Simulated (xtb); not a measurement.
# GFN1-xTB run of C2H10AsNSi (SMILES CN[SiH2][AsH]C), part 2 of 2

xtb 6.7.1. The steps go on from the part before.

### 3 The triplet

Input file .CHRG:

```
0
```

Input file .UHF:

```
2
```

Input file coord:

```
$coord
     -1.978921197708     -3.696190916201      0.678392781479  c
      0.330796558116     -2.517719910361      1.517336694507  n
      2.265082424760     -0.787316595303     -0.462907311488  si
     -0.348730059038      1.935646469454     -2.712361701198  as
     -0.765981587356      4.473227401385     -0.004969979708  c
     -1.663034578716     -5.539656545295     -0.216864970062  h
     -2.893907689991     -2.459308475849     -0.701617515551  h
     -3.266656168073     -3.959713224280      2.271242931926  h
      1.198691075373     -3.578234211501      2.841883529780  h
      4.029878755287      0.387715108989      1.337321383875  h
      3.823671840568     -2.341635230069     -2.192573633358  h
      1.885871083332      3.222549960324     -3.921654140130  h
     -1.632874549767      6.189438873248     -0.747613449424  h
     -2.013503185789      3.707415889381      1.444449957880  h
      1.029617279002      4.963762508816      0.869916524210  h
$end
```

Run with:

```
$ xtb coord --json --grad --gfn 1 | tee xtb.out
```

Log:

```text
* xtb version 6.7.1
   ID    Z sym.   atoms
    1    6 c      1, 5
    2    7 n      2
    3   14 si     3
    4   33 as     4
    5    1 h      6-15

           -------------------------------------------------
          |                Calculation Setup                |
           -------------------------------------------------

          program call               : xtb coord --json --grad --gfn 1
          coordinate file            : coord
          omp threads                :                     1

           -------------------------------------------------
          |                 G F N 1 - x T B                 |
           -------------------------------------------------

      * Hamiltonian:
        H0-scaling (s, p, d)           1.850000    2.250000    2.000000
        zeta-weighting                 0.000000
      * Dispersion:
        s8                             2.400000
        a1                             0.630000
        a2                             5.000000
        s9                             0.000000
      * Repulsion:
        kExp                           1.500000
        rExp                           1.000000
      * Coulomb:
        alpha                          2.000000
        third order                    atomic
        anisotropic                    false
      * Halogen bond correction:
        rad-scale                      1.300000
        damping                        0.440000

          ...................................................
          :                      SETUP                      :
          :.................................................:
          :  # basis functions                  52          :
          :  # atomic orbitals                  50          :
          :  # shells                           32          :
          :  # electrons                        32          :
          :  # halogen bonds                     0          :
          :  max. iterations                   250          :
          :  Hamiltonian                  GFN1-xTB          :
          :  restarted?                      false          :
          :  GBSA solvation                  false          :
          :  PC potential                    false          :
          :  electronic temp.          300.0000000     K    :
          :  accuracy                    1.0000000          :
          :  -> integral cutoff          0.2500000E+02      :
          :  -> integral neglect         0.1000000E-07      :
          :  -> SCF convergence          0.1000000E-05 Eh   :
          :  -> wf. convergence          0.2000000E-04 e    :
          :  Broyden damping             0.4000000          :
          :  net charge                          0          :
          :  unpaired electrons                  2          :
          ...................................................

 iter      E             dE          RMSdq      gap      omega  full diag
   1    -16.8977034 -0.168977E+02  0.681E+00    0.11       0.0  T
   2    -16.1956708  0.702033E+00  0.547E+00    0.65       1.0  T
   3    -14.9496618  0.124601E+01  0.635E+00    0.41       1.0  T
   4    -16.8027226 -0.185306E+01  0.250E+00    0.09       1.0  T
   5    -16.9690600 -0.166337E+00  0.153E+00    0.07       1.0  T
   6    -17.0405119 -0.714519E-01  0.661E-01    0.11       1.0  T
   7    -17.0473672 -0.685527E-02  0.386E-01    0.10       1.0  T
   8    -17.0536982 -0.633105E-02  0.104E-01    0.15       1.0  T
   9    -17.0538385 -0.140236E-03  0.455E-02    0.14       1.0  T
  10    -17.0539141 -0.756916E-04  0.116E-02    0.15       2.2  T
  11    -17.0539147 -0.557514E-06  0.880E-03    0.15       2.9  T
  12    -17.0539165 -0.183110E-05  0.474E-03    0.15       5.4  T
  13    -17.0539167 -0.142954E-06  0.267E-03    0.15       9.7  T
  14    -17.0539167 -0.559848E-07  0.446E-04    0.15      57.8  T
  15    -17.0539167 -0.816690E-08  0.895E-05    0.15     288.4  T
  16    -17.0539167 -0.208264E-09  0.466E-05    0.15     553.7  T

   *** convergence criteria satisfied after 16 iterations ***

         #    Occupation            Energy/Eh            Energy/eV
      -------------------------------------------------------------
         1        2.0000           -0.7449339             -20.2707
       ...           ...                  ...                  ...
        11        2.0000           -0.4707473             -12.8097
        12        2.0000           -0.4546382             -12.3713
        13        2.0000           -0.4522985             -12.3077
        14        2.0000           -0.4242485             -11.5444
        15        2.0000           -0.4026243             -10.9560
        16        1.0000           -0.3823176             -10.4034
        17        0.9451           -0.2007015              -5.4614 (HOMO)
        18        0.0549           -0.1952930              -5.3142 (LUMO)
        19                         -0.1665140              -4.5311
        20                         -0.1513457              -4.1183
        21                         -0.1184532              -3.2233
        22                         -0.1018883              -2.7725
       ...                                ...                  ...
        50                          1.5632920              42.5393
      -------------------------------------------------------------
                  HL-Gap            0.0054085 Eh            0.1472 eV
             Fermi-level           -0.2952341 Eh           -8.0337 eV

 transition dipole moment (au) for excitation:          16          17
     X       Y       Z
  -0.1633   0.0083   0.0096  total (au/Debye):    0.164   0.416
 dE (eV)             :    4.942
 oscillator strength :  0.45942E-02

 SCC (total)                   0 d,  0 h,  0 min,  0.020 sec
 SCC setup                      ...        0 min,  0.000 sec (  0.438%)
 Dispersion                     ...        0 min,  0.000 sec (  0.226%)
 classical contributions        ...        0 min,  0.000 sec (  0.110%)
 integral evaluation            ...        0 min,  0.003 sec ( 17.633%)
 iterations                     ...        0 min,  0.005 sec ( 26.925%)
 molecular gradient             ...        0 min,  0.007 sec ( 34.395%)
 printout                       ...        0 min,  0.004 sec ( 20.230%)

         :::::::::::::::::::::::::::::::::::::::::::::::::::::
         ::                     SUMMARY                     ::
         :::::::::::::::::::::::::::::::::::::::::::::::::::::
         :: total energy             -16.884918310569 Eh    ::
         :: gradient norm              0.090151551674 Eh/a0 ::
         :: HOMO-LUMO gap              0.147173782184 eV    ::
         ::.................................................::
         :: SCC energy               -17.053916742467 Eh    ::
         :: -> electrostatic           0.019608403521 Eh    ::
         :: repulsion energy           0.175120182289 Eh    ::
         :: dispersion energy         -0.006121750391 Eh    ::
         :: halogen bond corr.         0.000000000000 Eh    ::
         :: add. restraining           0.000000000000 Eh    ::
         :: total charge               0.000000000000 e     ::
         :::::::::::::::::::::::::::::::::::::::::::::::::::::

           -------------------------------------------------
          |                Property Printout                |
           -------------------------------------------------

    * Orbital Energies and Occupations

         #    Occupation            Energy/Eh            Energy/eV
      -------------------------------------------------------------
         1        2.0000           -0.7449339             -20.2707
       ...           ...                  ...                  ...
         5        2.0000           -0.5847097             -15.9108
         6        2.0000           -0.5491775             -14.9439
         7        2.0000           -0.5318964             -14.4736
         8        2.0000           -0.5095431             -13.8654
         9        2.0000           -0.4965635             -13.5122
        10        2.0000           -0.4929728             -13.4145
        11        2.0000           -0.4707473             -12.8097
        12        2.0000           -0.4546382             -12.3713
        13        2.0000           -0.4522985             -12.3077
        14        2.0000           -0.4242485             -11.5444
        15        2.0000           -0.4026243             -10.9560
        16        1.0000           -0.3823176             -10.4034
        17        0.9451           -0.2007015              -5.4614 (HOMO)
        18        0.0549           -0.1952930              -5.3142 (LUMO)
        19                         -0.1665140              -4.5311
        20                         -0.1513457              -4.1183
        21                         -0.1184532              -3.2233
        22                         -0.1018883              -2.7725
        23                         -0.0931761              -2.5355
        24                         -0.0822524              -2.2382
        25                         -0.0799059              -2.1744
        26                         -0.0644926              -1.7549
        27                         -0.0557496              -1.5170
        28                         -0.0497378              -1.3534
       ...                                ...                  ...
        50                          1.5632920              42.5393
      -------------------------------------------------------------
                  HL-Gap            0.0054085 Eh            0.1472 eV
             Fermi-level           -0.2952341 Eh           -8.0337 eV

  Mulliken/CM5 charges         n(s)   n(p)   n(d)
     1c     0.07041 -0.01415   0.977  2.953  0.000
     2n    -0.40498 -0.73323   1.446  3.959  0.000
     3si    0.27515  0.10130   1.196  1.714  0.814
     4as    0.07760  0.01985   1.793  2.812  0.318
     5c    -0.17423 -0.30946   1.061  3.113  0.000
     6h     0.01414  0.07376   0.986  0.000  0.000
     7h     0.01291  0.07813   0.987  0.000  0.000
     8h     0.01589  0.07646   0.984  0.000  0.000
     9h     0.21073  0.40883   0.789  0.000  0.000
    10h    -0.06329  0.02457   1.063  0.000  0.000
    11h    -0.06704  0.01713   1.067  0.000  0.000
    12h    -0.02977  0.03527   1.030  0.000  0.000
    13h     0.02314  0.07531   0.977  0.000  0.000
    14h     0.01045  0.06389   0.990  0.000  0.000
    15h     0.02888  0.08234   0.971  0.000  0.000

Wiberg/Mayer (AO) data.
largest (>0.10) Wiberg bond orders for each atom

 ---------------------------------------------------------------------------
     #   Z sym  total        # sym  WBO       # sym  WBO       # sym  WBO
 ---------------------------------------------------------------------------
     1   6 c    3.970 --     8 h    0.987     6 h    0.984     7 h    0.970
                             2 n    0.964
     2   7 n    3.261 --     3 si   1.303     1 c    0.964     9 h    0.909
     3  14 si   4.473 --     2 n    1.303     4 as   1.078    10 h    0.913
                            11 h    0.902
     4  33 as   3.075 --     3 si   1.078    12 h    0.890     5 c    0.883
     5   6 c    3.918 --    14 h    0.980    13 h    0.971    15 h    0.955
                             4 as   0.883
     6   1 h    1.007 --     1 c    0.984
     7   1 h    1.031 --     1 c    0.970
     8   1 h    1.014 --     1 c    0.987
     9   1 h    0.960 --     2 n    0.909
    10   1 h    0.989 --     3 si   0.913
    11   1 h    0.992 --     3 si   0.902
    12   1 h    0.993 --     4 as   0.890
    13   1 h    1.008 --     5 c    0.971
    14   1 h    1.044 --     5 c    0.980
    15   1 h    1.019 --     5 c    0.955
 ---------------------------------------------------------------------------

Topologies differ in total number of bonds
Writing topology from bond orders to xtbtopo.mol

 dipole moment from electron density (au)
     X       Y       Z
   0.1209  -0.2723   0.5467  total (Debye):    1.583

           -------------------------------------------------
          | TOTAL ENERGY              -16.884918310569 Eh   |
          | GRADIENT NORM               0.090151551674 Eh/α |
          | HOMO-LUMO GAP               0.147173782184 eV   |
           -------------------------------------------------

------------------------------------------------------------------------
------------------------------------------------------------------------
 total:
 * wall-time:     0 d,  0 h,  0 min,  0.027 sec
 *  cpu-time:     0 d,  0 h,  0 min,  0.027 sec
 * ratio c/w:     1.000 speedup
 SCF:
 * wall-time:     0 d,  0 h,  0 min,  0.020 sec
 *  cpu-time:     0 d,  0 h,  0 min,  0.020 sec
 * ratio c/w:     1.000 speedup
```

Standard error:

```text
normal termination of xtb
```

Run time: 0.046 s. Hardware: 1 thread of Intel Xeon Platinum 8488C (Sapphire Rapids), shared host.

### 4 What came out

This closing draws on all 2 parts.

Level: GFN1-xTB.

| quantity | value |
| --- | --- |
| singlet: total energy | -17.06417 Eh |
| singlet: dipole moment | 1.57 D |
| singlet: HOMO energy | -10.37 eV |
| singlet: LUMO energy | -5.56 eV |
| singlet: HOMO–LUMO gap | 4.81 eV |
| singlet: dispersion energy | -16.07 kJ/mol |
| singlet: largest force on an atom | 1.045 eV/Å |
| triplet: total energy | -16.88492 Eh |
| triplet: dipole moment | 1.58 D |
| triplet: HOMO energy (partly filled) | -5.46 eV |
| triplet: LUMO energy | -5.31 eV |
| triplet: dispersion energy | -16.07 kJ/mol |
| triplet: largest force on an atom | 3.304 eV/Å |
| vertical energy of the triplet above the singlet | 4.878 eV |

What this shows: The method runs without spin polarisation, so open shells lack the exchange term that lowers high spin: such gaps come out too high and can have the wrong sign. The largest force (singlet) is 1.05 eV/Å: the shape isn't a stationary point for this species at this level. At this shape the triplet lies 4.88 eV (112 kcal/mol) above the singlet. Mulliken charges (triplet) run from -0.40 on N2 to +0.28 on Si3.
